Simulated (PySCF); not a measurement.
# CH₄F₃PSi: core binding energies at several levels of theory, part 2 of 4

PySCF 2.14.0. Atoms count from 0.

### Step 5. Core-electron binding energies: PBE0, X2C

The job: settings as JSON, then the geometry in Å.

```
{"job": {"kind": "xps", "xc": "PBE0"}, "charge": 0, "multiplicity": 1}
F     -1.367645    -1.210376     1.010502
C     -1.438519    -0.317354     0.009041
F     -2.508750     0.454692     0.241811
F     -1.678586    -1.003859    -1.115160
Si     0.189507     0.723448    -0.118810
P      1.854322    -0.745532    -0.529069
H      0.309476     1.486586     1.156288
H      0.024795     1.655490    -1.269030
H      1.799264    -1.273248     0.797951
H      2.867946     0.209012    -0.204434
```

With the program's defaults for keys left out, this is: delta-SCF UKS PBE0, pcX-2 on the ionised atom, pcseg-1 elsewhere, spin-free X2C.

What it wrote:

```text
ground state, core basis on atom 0 (F), 143 functions
  cycle   1  E = -971.72508912  |g| = 7.91e-01
  cycle   2  E = -971.60360537  |g| = 1.20e+00
  cycle   3  E = -971.83409772  |g| = 3.44e-02
  cycle   4  E = -971.83428045  |g| = 2.03e-02
  cycle   5  E = -971.83435669  |g| = 6.87e-03
  cycle   6  E = -971.83436327  |g| = 1.57e-03
  cycle   7  E = -971.83436434  |g| = 2.76e-04
  E(ground) = -971.83410976 Eh
hole in F 1s of atom 0
  cycle   1  E = -945.47026387  |g| = 2.60e+00
  cycle   2  E = -945.48800590  |g| = 2.07e+00
  cycle   3  E = -946.31940164  |g| = 4.09e-01
  cycle   4  E = -946.34027895  |g| = 3.05e-01
  cycle   5  E = -946.37042478  |g| = 1.85e-02
  cycle   6  E = -946.37053823  |g| = 5.41e-03
  cycle   7  E = -946.37055752  |g| = 1.11e-03
  cycle   8  E = -946.37055965  |g| = 3.77e-04
  E(ion) = -946.37033653 Eh   <S^2> = 0.7557   hole on atom = 1.000   binding energy = 692.905 eV
ground state, core basis on atom 1 (C), 143 functions
  cycle   1  E = -971.79568796  |g| = 1.02e-01
  cycle   2  E = -971.79443344  |g| = 1.23e-01
  cycle   3  E = -971.79679732  |g| = 1.40e-02
  cycle   4  E = -971.79682504  |g| = 3.07e-03
  cycle   5  E = -971.79682763  |g| = 3.68e-04
  E(ground) = -971.79610362 Eh
hole in C 1s of atom 1
  cycle   1  E = -960.34038101  |g| = 1.51e+00
  cycle   2  E = -955.63920444  |g| = 3.16e+00
  cycle   3  E = -960.71015798  |g| = 5.36e-01
  cycle   4  E = -960.85103655  |g| = 2.87e-01
  cycle   5  E = -960.87832814  |g| = 1.01e-01
  cycle   6  E = -960.88151922  |g| = 1.77e-02
  cycle   7  E = -960.88165370  |g| = 6.47e-03
  cycle   8  E = -960.88168419  |g| = 3.23e-03
  cycle   9  E = -960.88168913  |g| = 1.56e-03
  cycle  10  E = -960.88169006  |g| = 5.44e-04
  cycle  11  E = -960.88169111  |g| = 1.86e-04
  E(ion) = -960.88091573 Eh   <S^2> = 0.7660   hole on atom = 1.000   binding energy = 297.017 eV
ground state, core basis on atom 4 (Si), 154 functions
  cycle   1  E = -971.84885130  |g| = 2.08e-01
  cycle   2  E = -971.84890933  |g| = 2.97e-02
  cycle   3  E = -971.84893507  |g| = 2.32e-02
  cycle   4  E = -971.84904478  |g| = 3.07e-03
  cycle   5  E = -971.84904801  |g| = 7.46e-04
  cycle   6  E = -971.84904753  |g| = 6.44e-05
  E(ground) = -971.84865046 Eh
hole in Si 1s of atom 4
  cycle   1  E = -902.95887956  |g| = 4.39e+00
  cycle   2  E = -903.26202861  |g| = 1.96e+00
  cycle   3  E = -903.78240768  |g| = 6.66e-01
  cycle   4  E = -904.01069997  |g| = 2.53e-01
  cycle   5  E = -904.04368194  |g| = 7.25e-02
  cycle   6  E = -904.04538879  |g| = 1.92e-02
  cycle   7  E = -904.04555852  |g| = 3.69e-03
  cycle   8  E = -904.04556715  |g| = 9.32e-04
  cycle   9  E = -904.04556794  |g| = 3.67e-04
  E(ion) = -904.04517478 Eh   <S^2> = 0.7521   hole on atom = 1.000   binding energy = 1845.027 eV
hole in Si 2p of atom 4
  cycle   1  E = -967.56866088  |g| = 1.22e+00
  cycle   2  E = -967.52031197  |g| = 1.01e+00
  cycle   3  E = -967.87028953  |g| = 2.34e-01
  cycle   4  E = -967.90122949  |g| = 7.78e-02
  cycle   5  E = -967.90316976  |g| = 3.33e-02
  cycle   6  E = -967.90366332  |g| = 3.96e-03
  cycle   7  E = -967.90367315  |g| = 1.18e-03
  cycle   8  E = -967.90367480  |g| = 5.68e-04
  cycle   9  E = -967.90367398  |g| = 2.90e-04
  E(ion) = -967.90330509 Eh   <S^2> = 0.7540   hole on atom = 1.002   binding energy = 107.358 eV
  2p3/2 = 107.135 eV   2p1/2 = 107.751 eV
ground state, core basis on atom 5 (P), 154 functions
  cycle   1  E = -971.87819579  |g| = 2.41e-01
  cycle   2  E = -971.87828046  |g| = 2.23e-02
  cycle   3  E = -971.87829701  |g| = 1.28e-02
  cycle   4  E = -971.87832010  |g| = 3.38e-03
  cycle   5  E = -971.87832343  |g| = 5.80e-04
  cycle   6  E = -971.87832397  |g| = 7.80e-05
  E(ground) = -971.87783867 Eh
hole in P 1s of atom 5
  cycle   1  E = -891.79959918  |g| = 4.75e+00
  cycle   2  E = -892.29043478  |g| = 1.93e+00
  cycle   3  E = -892.77660239  |g| = 5.64e-01
  cycle   4  E = -892.91966138  |g| = 1.98e-01
  cycle   5  E = -892.93984681  |g| = 6.56e-02
  cycle   6  E = -892.94120570  |g| = 1.18e-02
  cycle   7  E = -892.94125638  |g| = 2.71e-03
  cycle   8  E = -892.94125949  |g| = 4.74e-04
  E(ion) = -892.94078000 Eh   <S^2> = 0.7518   hole on atom = 1.000   binding energy = 2147.987 eV
hole in P 2p of atom 5
  cycle   1  E = -966.47433828  |g| = 1.36e+00
  cycle   2  E = -966.54209364  |g| = 9.93e-01
  cycle   3  E = -966.84132217  |g| = 1.44e-01
  cycle   4  E = -966.85174784  |g| = 7.34e-02
  cycle   5  E = -966.85367904  |g| = 2.81e-02
  cycle   6  E = -966.85397177  |g| = 3.01e-03
  cycle   7  E = -966.85397655  |g| = 6.82e-04
  cycle   8  E = -966.85397747  |g| = 3.62e-04
  E(ion) = -966.85347111 Eh   <S^2> = 0.7527   hole on atom = 1.002   binding energy = 136.720 eV
  2p3/2 = 136.483 eV   2p1/2 = 137.365 eV
```

It took 42 s on 1 thread of Arm Neoverse V1, shared host; peak memory 0.57 GiB.

The holes in one table. −ε is the ground-state orbital energy:

| hole | stands for | environment | ΔSCF (eV; 2p as the shell's mean) | −ε (eV) | ⟨S²⟩ |
| --- | --- | --- | --- | --- | --- |
| F1s on F0 | F0, F2, F3 | fluorine of a CF3 group | 692.90 | 675.6 | 0.756 |
| C1s on C1 | C1 | CF3 carbon | 297.02 | 284.8 | 0.766 |
| Si1s on Si4 | Si4 | silicon bonded to C, P, 2 H | 1845.03 | 1807.6 | 0.752 |
| Si2p on Si4 | Si4 | silicon bonded to C, P, 2 H | 107.34 | 100.5 | 0.754 |
| P1s on P5 | P5 | phosphorus bonded to Si, 2 H | 2147.99 | 2106.9 | 0.752 |
| P2p on P5 | P5 | phosphorus bonded to Si, 2 H | 136.78 | 129.4 | 0.753 |

Each hole run stands for the others of its class of like atoms.

With the spin-orbit splitting: Si4 2p3/2 107.14, 2p1/2 107.75 eV; P5 2p3/2 136.48, 2p1/2 137.37 eV. The table gives each 2p level as the mean over the whole 2p shell (two parts 2p3/2, one part 2p1/2), which differs a little from the single hole in the log.

### Step 6. Core holes by ΔSCF: PBE, X2C

Same as in step 5 but for these lines:

```diff
@@ -1,2 +1,2 @@
-{"job": {"kind": "xps", "xc": "PBE0"}, "charge": 0, "multiplicity": 1}
+{"job": {"kind": "xps", "xc": "PBE"}, "charge": 0, "multiplicity": 1}
 F     -1.367645    -1.210376     1.010502
```

Level: delta-SCF UKS PBE, pcX-2 on the ionised atom, pcseg-1 elsewhere, spin-free X2C.

What it wrote:

```text
ground state, core basis on atom 0 (F), 143 functions
  cycle   1  E = -971.69022430  |g| = 7.70e-01
  cycle   2  E = -971.40870844  |g| = 1.55e+00
  cycle   3  E = -971.78725241  |g| = 5.79e-02
  cycle   4  E = -971.78766666  |g| = 4.96e-02
  cycle   5  E = -971.78809860  |g| = 1.24e-02
  cycle   6  E = -971.78812198  |g| = 3.71e-03
  cycle   7  E = -971.78812912  |g| = 4.70e-04
  E(ground) = -971.78777684 Eh
hole in F 1s of atom 0
  cycle   1  E = -945.43271673  |g| = 2.62e+00
  cycle   2  E = -943.31936645  |g| = 2.80e+00
  cycle   3  E = -945.49333008  |g| = 1.17e+00
  cycle   4  E = -946.27887086  |g| = 4.11e-01
  cycle   5  E = -946.32043412  |g| = 2.26e-01
  cycle   6  E = -946.33449619  |g| = 9.52e-02
  cycle   7  E = -946.33759674  |g| = 1.73e-02
  cycle   8  E = -946.33771433  |g| = 7.08e-03
  cycle   9  E = -946.33772997  |g| = 1.92e-03
  cycle  10  E = -946.33773212  |g| = 3.28e-04
  E(ion) = -946.33743223 Eh   <S^2> = 0.7546   hole on atom = 1.000   binding energy = 692.539 eV
ground state, core basis on atom 1 (C), 143 functions
  cycle   1  E = -971.74885264  |g| = 1.11e-01
  cycle   2  E = -971.74555373  |g| = 1.65e-01
  cycle   3  E = -971.74991177  |g| = 2.73e-02
  cycle   4  E = -971.75002417  |g| = 8.80e-03
  cycle   5  E = -971.75003648  |g| = 1.03e-03
  cycle   6  E = -971.75003932  |g| = 2.30e-04
  E(ground) = -971.74910895 Eh
hole in C 1s of atom 1
  cycle   1  E = -960.31847524  |g| = 1.52e+00
  cycle   2  E = -950.28465454  |g| = 4.08e+00
  cycle   3  E = -960.46066669  |g| = 8.99e-01
  cycle   4  E = -960.70701573  |g| = 6.84e-01
  cycle   5  E = -960.84859262  |g| = 1.84e-01
  cycle   6  E = -960.85947534  |g| = 9.84e-02
  cycle   7  E = -960.86295511  |g| = 2.58e-02
  cycle   8  E = -960.86313843  |g| = 9.73e-03
  cycle   9  E = -960.86320288  |g| = 2.17e-03
  cycle  10  E = -960.86320606  |g| = 5.18e-04
  cycle  11  E = -960.86320661  |g| = 1.96e-04
  E(ion) = -960.86219839 Eh   <S^2> = 0.7624   hole on atom = 1.000   binding energy = 296.248 eV
ground state, core basis on atom 4 (Si), 154 functions
  cycle   1  E = -971.80381497  |g| = 2.67e-01
  cycle   2  E = -971.80372612  |g| = 4.83e-02
  cycle   3  E = -971.80348707  |g| = 5.16e-02
  cycle   4  E = -971.80406926  |g| = 9.95e-03
  cycle   5  E = -971.80408542  |g| = 2.48e-03
  cycle   6  E = -971.80408764  |g| = 2.75e-04
  E(ground) = -971.80358670 Eh
hole in Si 1s of atom 4
  cycle   1  E = -902.95103929  |g| = 4.42e+00
  cycle   2  E = -902.49298193  |g| = 2.50e+00
  cycle   3  E = -903.15146293  |g| = 1.16e+00
  cycle   4  E = -903.91495981  |g| = 4.97e-01
  cycle   5  E = -904.02950453  |g| = 2.09e-01
  cycle   6  E = -904.04441947  |g| = 6.85e-02
  cycle   7  E = -904.04641477  |g| = 1.92e-02
  cycle   8  E = -904.04663061  |g| = 5.94e-03
  cycle   9  E = -904.04664310  |g| = 1.70e-03
  cycle  10  E = -904.04664616  |g| = 6.27e-04
  cycle  11  E = -904.04664439  |g| = 6.56e-05
  E(ion) = -904.04614320 Eh   <S^2> = 0.7516   hole on atom = 1.000   binding energy = 1843.774 eV
hole in Si 2p of atom 4
  cycle   1  E = -967.53800539  |g| = 1.24e+00
  cycle   2  E = -967.01936916  |g| = 1.42e+00
  cycle   3  E = -967.75303349  |g| = 4.36e-01
  cycle   4  E = -967.86535565  |g| = 1.53e-01
  cycle   5  E = -967.87188317  |g| = 8.40e-02
  cycle   6  E = -967.87524642  |g| = 1.51e-02
  cycle   7  E = -967.87535512  |g| = 4.34e-03
  cycle   8  E = -967.87536313  |g| = 1.71e-03
  cycle   9  E = -967.87536506  |g| = 7.10e-04
  cycle  10  E = -967.87536473  |g| = 8.31e-05
  E(ion) = -967.87482842 Eh   <S^2> = 0.7518   hole on atom = 1.002   binding energy = 106.907 eV
  2p3/2 = 106.720 eV   2p1/2 = 107.344 eV
ground state, core basis on atom 5 (P), 154 functions
  cycle   1  E = -971.83319703  |g| = 3.09e-01
  cycle   2  E = -971.83326437  |g| = 3.82e-02
  cycle   3  E = -971.83323203  |g| = 3.05e-02
  cycle   4  E = -971.83341882  |g| = 1.01e-02
  cycle   5  E = -971.83344165  |g| = 2.31e-03
  cycle   6  E = -971.83343996  |g| = 4.05e-04
  E(ground) = -971.83279589 Eh
hole in P 1s of atom 5
  cycle   1  E = -891.79390994  |g| = 4.79e+00
  cycle   2  E = -890.27352867  |g| = 2.70e+00
  cycle   3  E = -883.69556780  |g| = 3.03e+00
  cycle   4  E = -892.79236620  |g| = 5.62e-01
  cycle   5  E = -892.79056594  |g| = 6.10e-01
  cycle   6  E = -892.93902293  |g| = 1.13e-01
  cycle   7  E = -892.94393987  |g| = 2.71e-02
  cycle   8  E = -892.94421297  |g| = 1.10e-02
  cycle   9  E = -892.94425114  |g| = 3.64e-03
  cycle  10  E = -892.94425617  |g| = 6.22e-04
  cycle  11  E = -892.94425558  |g| = 1.90e-04
  E(ion) = -892.94362397 Eh   <S^2> = 0.7514   hole on atom = 1.000   binding energy = 2146.684 eV
hole in P 2p of atom 5
  cycle   1  E = -966.44206657  |g| = 1.37e+00
  cycle   2  E = -965.53120908  |g| = 1.64e+00
  cycle   3  E = -966.65781993  |g| = 5.18e-01
  cycle   4  E = -966.81259590  |g| = 1.84e-01
  cycle   5  E = -966.81605678  |g| = 1.52e-01
  cycle   6  E = -966.82415483  |g| = 2.24e-02
  cycle   7  E = -966.82442102  |g| = 6.04e-03
  cycle   8  E = -966.82443995  |g| = 1.42e-03
  cycle   9  E = -966.82444240  |g| = 5.78e-04
  cycle  10  E = -966.82444271  |g| = 1.44e-04
  E(ion) = -966.82377346 Eh   <S^2> = 0.7517   hole on atom = 1.002   binding energy = 136.302 eV
  2p3/2 = 136.074 eV   2p1/2 = 136.965 eV
```

Wall time 20 s (1 thread of Arm Neoverse V1, shared host); peak memory 0.54 GiB.

Binding energies by hole, beside the orbital energy of the ground state; the difference holds orbital relaxation and, for a density functional, its self-interaction error:

| hole | stands for | environment | ΔSCF (eV; 2p as the shell's mean) | −ε (eV) | ⟨S²⟩ |
| --- | --- | --- | --- | --- | --- |
| F1s on F0 | F0, F2, F3 | fluorine of a CF3 group | 692.54 | 661.5 | 0.755 |
| C1s on C1 | C1 | CF3 carbon | 296.25 | 275.2 | 0.762 |
| Si1s on Si4 | Si4 | silicon bonded to C, P, 2 H | 1843.77 | 1784.3 | 0.752 |
| Si2p on Si4 | Si4 | silicon bonded to C, P, 2 H | 106.93 | 94.9 | 0.752 |
| P1s on P5 | P5 | phosphorus bonded to Si, 2 H | 2146.68 | 2081.8 | 0.751 |
| P2p on P5 | P5 | phosphorus bonded to Si, 2 H | 136.37 | 123.2 | 0.752 |

Each hole run stands for the others of its class of like atoms.

With the spin-orbit splitting: Si4 2p3/2 106.72, 2p1/2 107.34 eV; P5 2p3/2 136.07, 2p1/2 136.97 eV. The table gives each 2p level as the mean over the whole 2p shell (two parts 2p3/2, one part 2p1/2), which differs a little from the single hole in the log.

### Step 7. Core holes by ΔSCF: HF, X2C

Same as in step 6 but for these lines:

```diff
@@ -1,2 +1,2 @@
-{"job": {"kind": "xps", "xc": "PBE"}, "charge": 0, "multiplicity": 1}
+{"job": {"kind": "xps", "xc": "HF"}, "charge": 0, "multiplicity": 1}
 F     -1.367645    -1.210376     1.010502
```

Level: delta-SCF UKS HF, pcX-2 on the ionised atom, pcseg-1 elsewhere, spin-free X2C.

What it wrote:

```text
ground state, core basis on atom 0 (F), 143 functions
  cycle   1  E = -969.48533087  |g| = 8.88e-01
  cycle   2  E = -969.61605556  |g| = 5.43e-01
  cycle   3  E = -969.66479474  |g| = 6.74e-02
  cycle   4  E = -969.66671660  |g| = 2.11e-02
  cycle   5  E = -969.66691287  |g| = 4.09e-03
  cycle   6  E = -969.66692328  |g| = 9.97e-04
  cycle   7  E = -969.66692389  |g| = 2.48e-04
  E(ground) = -969.66692389 Eh
hole in F 1s of atom 0
  cycle   1  E = -943.30506155  |g| = 2.56e+00
  cycle   2  E = -943.96706210  |g| = 1.17e+00
  cycle   3  E = -944.19095293  |g| = 9.40e-02
  cycle   4  E = -944.19322214  |g| = 2.93e-02
  cycle   5  E = -944.19355535  |g| = 1.26e-02
  cycle   6  E = -944.19366520  |g| = 3.91e-03
  cycle   7  E = -944.19367881  |g| = 1.31e-03
  cycle   8  E = -944.19368098  |g| = 5.79e-04
  cycle   9  E = -944.19368166  |g| = 2.17e-04
  E(ion) = -944.19368166 Eh   <S^2> = 0.7620   hole on atom = 1.000   binding energy = 693.162 eV
ground state, core basis on atom 1 (C), 143 functions
  cycle   1  E = -969.62795544  |g| = 7.00e-02
  cycle   2  E = -969.62845753  |g| = 3.95e-02
  cycle   3  E = -969.62868890  |g| = 4.04e-03
  cycle   4  E = -969.62869272  |g| = 6.35e-04
  cycle   5  E = -969.62869292  |g| = 2.67e-04
  E(ground) = -969.62869292 Eh
hole in C 1s of atom 1
  cycle   1  E = -958.13499540  |g| = 1.48e+00
  cycle   2  E = -958.41490964  |g| = 9.20e-01
  cycle   3  E = -958.65754331  |g| = 1.96e-01
  cycle   4  E = -958.67100089  |g| = 4.59e-02
  cycle   5  E = -958.67231878  |g| = 2.11e-02
  cycle   6  E = -958.67306680  |g| = 1.36e-02
  cycle   7  E = -958.67363779  |g| = 6.40e-03
  cycle   8  E = -958.67377954  |g| = 1.49e-03
  cycle   9  E = -958.67378363  |g| = 7.05e-04
  cycle  10  E = -958.67378428  |g| = 3.51e-04
  E(ion) = -958.67378428 Eh   <S^2> = 0.8080   hole on atom = 1.000   binding energy = 298.098 eV
ground state, core basis on atom 4 (Si), 154 functions
  cycle   1  E = -969.67937002  |g| = 7.33e-02
  cycle   2  E = -969.67957516  |g| = 8.20e-03
  cycle   3  E = -969.67958754  |g| = 2.52e-03
  cycle   4  E = -969.67958914  |g| = 6.85e-04
  cycle   5  E = -969.67958935  |g| = 2.00e-04
  E(ground) = -969.67958935 Eh
hole in Si 1s of atom 4
  cycle   1  E = -900.69616550  |g| = 4.32e+00
  cycle   2  E = -901.63735256  |g| = 1.03e+00
  cycle   3  E = -901.75268024  |g| = 1.02e-01
  cycle   4  E = -901.75641347  |g| = 2.96e-02
  cycle   5  E = -901.75681507  |g| = 8.37e-03
  cycle   6  E = -901.75688414  |g| = 3.77e-03
  cycle   7  E = -901.75691117  |g| = 1.95e-03
  cycle   8  E = -901.75692320  |g| = 1.03e-03
  cycle   9  E = -901.75692732  |g| = 4.98e-04
  E(ion) = -901.75692732 Eh   <S^2> = 0.7557   hole on atom = 1.000   binding energy = 1848.270 eV
hole in Si 2p of atom 4
  cycle   1  E = -965.40799163  |g| = 1.21e+00
  cycle   2  E = -965.69500469  |g| = 4.21e-01
  cycle   3  E = -965.73412388  |g| = 4.08e-02
  cycle   4  E = -965.73510482  |g| = 2.00e-02
  cycle   5  E = -965.73537021  |g| = 7.79e-03
  cycle   6  E = -965.73546806  |g| = 4.06e-03
  cycle   7  E = -965.73550887  |g| = 1.85e-03
  cycle   8  E = -965.73551947  |g| = 7.25e-04
  cycle   9  E = -965.73552093  |g| = 2.64e-04
  E(ion) = -965.73552093 Eh   <S^2> = 0.7619   hole on atom = 1.002   binding energy = 107.324 eV
  2p3/2 = 107.132 eV   2p1/2 = 107.727 eV
ground state, core basis on atom 5 (P), 154 functions
  cycle   1  E = -969.70762399  |g| = 8.40e-02
  cycle   2  E = -969.70779844  |g| = 6.85e-03
  cycle   3  E = -969.70780760  |g| = 1.66e-03
  cycle   4  E = -969.70780871  |g| = 5.85e-04
  cycle   5  E = -969.70780894  |g| = 1.78e-04
  E(ground) = -969.70780894 Eh
hole in P 1s of atom 5
  cycle   1  E = -889.52751491  |g| = 4.68e+00
  cycle   2  E = -890.52078359  |g| = 1.07e+00
  cycle   3  E = -890.64030284  |g| = 1.01e-01
  cycle   4  E = -890.64306586  |g| = 1.78e-02
  cycle   5  E = -890.64321547  |g| = 5.62e-03
  cycle   6  E = -890.64324752  |g| = 3.17e-03
  cycle   7  E = -890.64326302  |g| = 1.77e-03
  cycle   8  E = -890.64327341  |g| = 7.77e-04
  cycle   9  E = -890.64327559  |g| = 2.77e-04
  E(ion) = -890.64327559 Eh   <S^2> = 0.7551   hole on atom = 1.000   binding energy = 2151.456 eV
hole in P 2p of atom 5
  cycle   1  E = -964.31233115  |g| = 1.34e+00
  cycle   2  E = -964.64228187  |g| = 4.68e-01
  cycle   3  E = -964.68362316  |g| = 2.68e-02
  cycle   4  E = -964.68411675  |g| = 1.10e-02
  cycle   5  E = -964.68422472  |g| = 5.73e-03
  cycle   6  E = -964.68427203  |g| = 3.19e-03
  cycle   7  E = -964.68429381  |g| = 2.15e-03
  cycle   8  E = -964.68429696  |g| = 1.51e-03
  cycle   9  E = -964.68429837  |g| = 5.89e-04
  cycle  10  E = -964.68429946  |g| = 1.79e-04
  E(ion) = -964.68429946 Eh   <S^2> = 0.7606   hole on atom = 1.002   binding energy = 136.697 eV
  2p3/2 = 136.428 eV   2p1/2 = 137.269 eV
```

Run time: 29 s. Hardware: 1 thread of Arm Neoverse V1, shared host; peak memory 0.57 GiB.

Binding energies by hole, beside the orbital energy of the ground state; the difference holds orbital relaxation and, for a density functional, its self-interaction error:

| hole | stands for | environment | ΔSCF (eV; 2p as the shell's mean) | −ε (eV) | ⟨S²⟩ |
| --- | --- | --- | --- | --- | --- |
| F1s on F0 | F0, F2, F3 | fluorine of a CF3 group | 693.16 | 717.3 | 0.762 |
| C1s on C1 | C1 | CF3 carbon | 298.10 | 312.8 | 0.808 |
| Si1s on Si4 | Si4 | silicon bonded to C, P, 2 H | 1848.27 | 1877.1 | 0.756 |
| Si2p on Si4 | Si4 | silicon bonded to C, P, 2 H | 107.33 | 116.2 | 0.762 |
| P1s on P5 | P5 | phosphorus bonded to Si, 2 H | 2151.46 | 2181.8 | 0.755 |
| P2p on P5 | P5 | phosphorus bonded to Si, 2 H | 136.71 | 146.8 | 0.761 |

Each hole run stands for the others of its class of like atoms.

With the spin-orbit splitting: Si4 2p3/2 107.13, 2p1/2 107.73 eV; P5 2p3/2 136.43, 2p1/2 137.27 eV. The table gives each 2p level as the mean over the whole 2p shell (two parts 2p3/2, one part 2p1/2), which differs a little from the single hole in the log.

(Continued in part 3 of 4.)
